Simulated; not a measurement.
# PI2: the cost of one run

Program: an electronic-structure code. Level of theory: DFT PBE, scalar-relativistic, plane waves, PAW. These are calculated values, not measurements.

2 further runs of the same task are left out: 2 that didn't finish.

### 1 The starting structure

It takes space group R-3m (No. 166, trigonal). The conventional cell has a = 4.392 Å, b = 4.392 Å, c = 19.898 Å, α = 90.00°, β = 90.00°, γ = 120.00°. P (site symmetry -3m) has 6 I at 3.03 Å as nearest neighbours. I (site symmetry 3m) has 3 P at 3.03 Å as nearest neighbours.

Coordinates:

```cif
data_structure
_symmetry_space_group_name_H-M 'R-3m:H'
_symmetry_Int_Tables_number 166
_cell_length_a 4.3921
_cell_length_b 4.3921
_cell_length_c 19.8979
_cell_angle_alpha 90.000
_cell_angle_beta 90.000
_cell_angle_gamma 120.000
_cell_volume 332.41
loop_
_atom_site_label
_atom_site_type_symbol
_atom_site_symmetry_multiplicity
_atom_site_Wyckoff_symbol
_atom_site_fract_x
_atom_site_fract_y
_atom_site_fract_z
_atom_site_occupancy
P1 P 3 a 0.00000 0.00000 0.00000 1
I1 I 6 c 0.00000 0.00000 0.75000 1
```

This is candidate A: cadmium chloride type (R-3m, No. 166).

(A quick probe on a coarse mesh, which set the mesh and smearing, is not shown.)

### 3 A loose first relaxation (candidate A)

input.yaml

```yaml
crystal:
  lattice:
    - [2.1960457489, 1.2678876043, 6.6326199385]
    - [-2.1960457489, 1.2678876043, 6.6326199385]
    - [0.0, -2.5357752086, 6.6326199385]
  atoms:
    - { symbol: P, position: [0.0, 0.0, 0.0] }
    - { symbol: I, position: [0.75, 0.75, 0.75] }
    - { symbol: I, position: [0.25, 0.25, 0.25] }
basis:
  ecutwfc: 420
kpoints:
  mp_grid: { grid: [6, 6, 6] }
hamiltonian:
  xc: pbe
scf:
  occupations: { method: gaussian, width: 0.1 }
  lower_state_search: "off"
output:
  forces: true
  stress: true
  eigenvalues: true
relax:
  adjacent_minimum: "off"
  f_tol: 0.04
  max_steps: 70
  cell: { stress_tol: 0.4 }
```

On the command line:

```
$ dft run input.yaml --threads 1 --pin off --max-ram 2560MiB --backend cpu --events-out ev --progress --plain --runs-dir out
```

Q: Estimate wall time and peak memory on 1 thread of Arm Neoverse V1, shared host.

About 22 s, with a peak of 0.39 GiB.
